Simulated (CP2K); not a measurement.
# Two attempts at CH4BClO (SMILES BC(O)Cl)

Aim: energy and forces of CH4BClO at PM3.

Program for the calculation: CP2K 2026.2.

6 further runs of the same task are left out: 2 that didn't finish, 4 set aside as unsound or not needed.

## Step 1: The structure to begin with

CH4BClO: 8 atoms, total charge 0, spin state singlet. SMILES: `BC(O)Cl`. The shape comes from a force field and isn't a relaxed structure. This is one conformer, not always the lowest.

Bond lengths: B1–C2 1.545 Å, C2–O3 1.387 Å, C2–Cl4 1.720 Å, B1–H5 1.228 Å, B1–H6 1.201 Å, C2–H7 1.135 Å, O3–H8 0.995 Å. Angles: B1–C2–O3 108.9°, B1–C2–Cl4 111.3°, O3–C2–Cl4 110.0°, B1–C2–H7 106.6°, O3–C2–H7 110.9°, Cl4–C2–H7 109.1°, C2–B1–H5 120.1°, C2–B1–H6 124.0°, C2–O3–H8 105.8°, H5–B1–H6 115.6°.

## Step 2: The input as first written

File run.inp:

```
&GLOBAL
   PROJECT_NAME run
   RUN_TYPE ENERGY_FORCE
   PRINT_LEVEL MEDIUM
&END

&FORCE_EVAL
   METHOD Quickstep
   &DFT
      &QS
         METHOD PM3
         EPS_DEFAULT 1.0E-10
         &SE
            &COULOMB
               CUTOFF [angstrom] 50
               RC_RANGE [angstrom] 0
            &END
            &EXCHANGE
               CUTOFF [angstrom] 50
               RC_RANGE [angstrom] 0
            &END
         &END
      &END
      &POISSON
         PERIODIC NONE
         POISSON_SOLVER ANALYTIC
      &END
      &SCF
         SCF_GUESS ATOMIC
         EPS_SCF 1.0E-06
         MAX_SCF 85
         ADDED_MOS 4
         &DIAGONALIZATION
            ALGORITHM STANDARD
         &END
         &MIXING
            METHOD DIRECT_P_MIXING
            ALPHA 0.4
         &END
      &END
      &PRINT
         &MOMENTS
            PERIODIC F
            REFERENCE COM
            MAX_MOMENT 1
         &END
         &MO ON
            ENERGIES T
            OCCUPATION_NUMBERS T
            NDIGITS 6
            &EACH
               QS_SCF 0
            &END
            ADD_LAST NUMERIC
         &END
         &HIRSHFELD OFF
         &END
      &END
   &END
   &SUBSYS
      &CELL
         ABC 12.3 15.2 12.2
         PERIODIC NONE
      &END
      &COORD
         B      0.034771     2.188114    -0.011338
         C      0.127557    -0.708080    -0.366418
         O      0.019464    -1.854199     1.988370
         Cl    -2.327765    -1.750831    -2.222885
         H     -0.015307     3.585566    -1.862703
         H     -0.215807     3.211212     1.998196
         H      1.984401    -1.147253    -1.347753
         H      0.566918    -3.632432     1.718895
      &END
      &TOPOLOGY
         &CENTER_COORDINATES
         &END
      &END
   &END
   &PRINT
      &FORCES ON
      &END
   &END
&END
```

Started as:

```console
$ OMP_NUM_THREADS=1 cp2k.psmp -i run.inp -o run.out
```

Standard output:

```text
CP2K| version string:                                       CP2K version 2026.2
[...]
 GLOBAL| Method name                                                        CP2K
[...]
 GLOBAL| Run type                                                   ENERGY_FORCE
[...]
                             - Atoms:                                          8
[...]
                             - Spherical basis functions:                     20
[...]
 Number of electrons:                                                         24
[...]
     1 P_Mix/Diag. 0.40E+00    0.0     0.97318886       -27.2867722896 -2.73E+01
[...]
    44 DIIS/Diag.  0.30E-06    0.0     0.00000048       -29.9630014403 -1.01E-12
  *** SCF run converged in    44 steps ***
  Core-core repulsion energy [eV]:                            822.96103976033191
  Core Hamiltonian energy [eV]:                             -1276.29464258008147
  Two-electron integral energy [eV]:                         -724.00226173493650
  Electronic energy [eV]:                                   -1638.29577344754966
  Total energy [eV]:                                         -815.33473368721775
  Atomic reference energy [eV]:                               846.34246144774909
  Heat of formation [kcal/mol]:                               715.05524583392958
[...]
 SE_DIPOLE| Moment [Debye]         -7.42275989     -13.08922546      -2.58771042
 SE_DIPOLE| Derivative [a.u.]       0.00000000       0.00000000       0.00000000
 ENERGY| Total FORCE_EVAL ( QS ) energy [hartree]            -29.963001440325069
 FORCES| Atomic forces [hartree/bohr]
 FORCES|   Atom     x               y               z               |f|
 FORCES|      1 -1.15473957E-02  4.69605654E-02  6.76328007E-03   4.88301035E-02
 FORCES|      2  5.24493844E-02 -3.75347144E-02  1.19219597E-03   6.45074728E-02
 FORCES|      3  3.99918370E-02 -8.86542350E-02 -6.54629361E-02   1.17236157E-01
 FORCES|      4  1.70051095E-02  9.68778273E-03  1.16299864E-02   2.27658399E-02
 FORCES|      5  1.75147364E-03 -3.26395977E-02  3.76290385E-02   4.98433099E-02
 FORCES|      6  6.29609171E-03 -2.65826588E-02 -4.52861072E-02   5.28877115E-02
 FORCES|      7 -7.01835144E-02  1.32549356E-02  3.77273979E-02   8.07760829E-02
 FORCES|      8 -3.57629861E-02  1.15507922E-01  1.58071446E-02   1.21946452E-01
 FORCES| Sum    -3.33066907E-16  3.88578059E-16 -3.88578059E-16
 FORCES| Total atomic force                                       6.42588033E-16
[...]
```

It took 0.5 s on 1 thread of Arm Neoverse N1, shared host; peak memory 0.14 GiB.

## Step 3: What went wrong

The run finished; that doesn't make the result usable.

The cause is that numbers in bohr are read as ångström, which stretches the molecule by 1.89. As the program read them, the closest atoms are 1.88 Å apart, against 0.99 Å in the sound input.

## Step 4: Second attempt

File molecule.xyz:

```xyz
8

B      0.018400     1.157900    -0.006000
C      0.067500    -0.374700    -0.193900
O      0.010300    -0.981200     1.052200
Cl    -1.231800    -0.926500    -1.176300
H     -0.008100     1.897400    -0.985700
H     -0.114200     1.699300     1.057400
H      1.050100    -0.607100    -0.713200
H      0.300000    -1.922200     0.909600
```

File job.inp:

```
&GLOBAL
    PROJECT job
    RUN_TYPE ENERGY_FORCE
    PRINT_LEVEL MEDIUM
&END

&FORCE_EVAL
    METHOD QUICKSTEP
    &DFT
        # Quickstep
        &QS
            METHOD PM3
            EPS_DEFAULT 1.0E-10
            &SE
                &COULOMB
                    CUTOFF [angstrom] 50
                    RC_RANGE [angstrom] 0
                &END
                &EXCHANGE
                    CUTOFF [angstrom] 50
                    RC_RANGE [angstrom] 0
                &END
            &END
        &END
        &POISSON
            PERIODIC NONE
            POISSON_SOLVER ANALYTIC
        &END
        # self-consistent field
        &SCF
            SCF_GUESS ATOMIC
            EPS_SCF 1.0E-06
            MAX_SCF 80
            ADDED_MOS 4
            &DIAGONALIZATION
                ALGORITHM STANDARD
            &END
            &MIXING
                METHOD DIRECT_P_MIXING
                ALPHA 0.4
            &END
        &END
        # extra output
        &PRINT
            &MOMENTS
                PERIODIC F
                REFERENCE COM
                MAX_MOMENT 1
            &END
            &MO ON
                ENERGIES T
                OCCUPATION_NUMBERS T
                NDIGITS 6
                &EACH
                    QS_SCF 0
                &END
                ADD_LAST NUMERIC
            &END
            &HIRSHFELD OFF
            &END
        &END
    &END
    # atoms, cell and kinds
    &SUBSYS
        &CELL
            ABC 10.3 11.8 10.2
            PERIODIC NONE
        &END
        &TOPOLOGY
            COORD_FILE_NAME molecule.xyz
            COORD_FILE_FORMAT XYZ
            &CENTER_COORDINATES
            &END
        &END
    &END
    &PRINT
        &FORCES ON
        &END
    &END
&END
```

Started as:

```console
$ OMP_NUM_THREADS=1 cp2k.psmp -i job.inp > job.out 2>&1
```

Standard output:

```text
CP2K| version string:                                       CP2K version 2026.2
[...]
 GLOBAL| Method name                                                        CP2K
[...]
 GLOBAL| Run type                                                   ENERGY_FORCE
[...]
                             - Atoms:                                          8
[...]
                             - Spherical basis functions:                     20
[...]
 Number of electrons:                                                         24
[...]
     1 P_Mix/Diag. 0.40E+00    0.0     0.77262269       -26.2177108605 -2.62E+01
[...]
    19 DIIS/Diag.  0.12E-06    0.0     0.00000011       -31.1656844507 -1.35E-12
  *** SCF run converged in    19 steps ***
  Core-core repulsion energy [eV]:                           1425.07682808557388
  Core Hamiltonian energy [eV]:                             -1305.26052572038498
  Two-electron integral energy [eV]:                        -1935.75541021041499
  Electronic energy [eV]:                                   -2273.13823082559247
  Total energy [eV]:                                         -848.06140274001859
  Atomic reference energy [eV]:                               846.34246144774909
  Heat of formation [kcal/mol]:                               -39.63973103125628
[...]
 SE_DIPOLE| Moment [Debye]         -1.69949850       0.22871576       0.37462897
 SE_DIPOLE| Derivative [a.u.]       0.00000000       0.00000000       0.00000000
 ENERGY| Total FORCE_EVAL ( QS ) energy [hartree]            -31.165684450689554
 FORCES| Atomic forces [hartree/bohr]
 FORCES|   Atom     x               y               z               |f|
 FORCES|      1 -9.84906639E-03  2.84762448E-02 -7.58690024E-03   3.10718792E-02
 FORCES|      2  3.21359406E-02 -7.40473444E-03  4.67124721E-03   3.33071963E-02
 FORCES|      3  1.55442340E-02 -4.09631650E-02 -1.46277865E-03   4.38376986E-02
 FORCES|      4 -2.01150105E-02 -6.15591273E-03 -1.69239692E-02   2.69986970E-02
 FORCES|      5  2.06137963E-03 -9.97002245E-03  1.42727350E-02   1.75317311E-02
 FORCES|      6  3.12931033E-03 -3.43555625E-03 -6.21785280E-03   7.76255907E-03
 FORCES|      7 -9.19763859E-03  2.14528415E-03  4.84660615E-03   1.06154788E-02
 FORCES|      8 -1.37091491E-02  3.73078620E-02  8.40091254E-03   4.06250251E-02
 FORCES| Sum     5.68989300E-16  3.46944695E-16  1.53349555E-15
 FORCES| Total atomic force                                       1.67204308E-15
[...]
```

Wall time 0.44 s (1 thread of Arm Neoverse N1, shared host); peak memory 0.14 GiB.

## Step 5: Results

Level: PM3.

```
                                 quantity           value
                             total energy    -31.16568 Eh
                            dipole moment          1.76 D
                              HOMO energy       -10.33 eV
                              LUMO energy         0.30 eV
                            HOMO–LUMO gap        10.63 eV
heat of formation at this unrelaxed shape  -39.6 kcal/mol
                 largest force on an atom      2.254 eV/Å
```

What this shows: The first attempt's energy was +32.727 eV off this one. The largest force is 2.25 eV/Å: the shape isn't a stationary point for this species at this level.
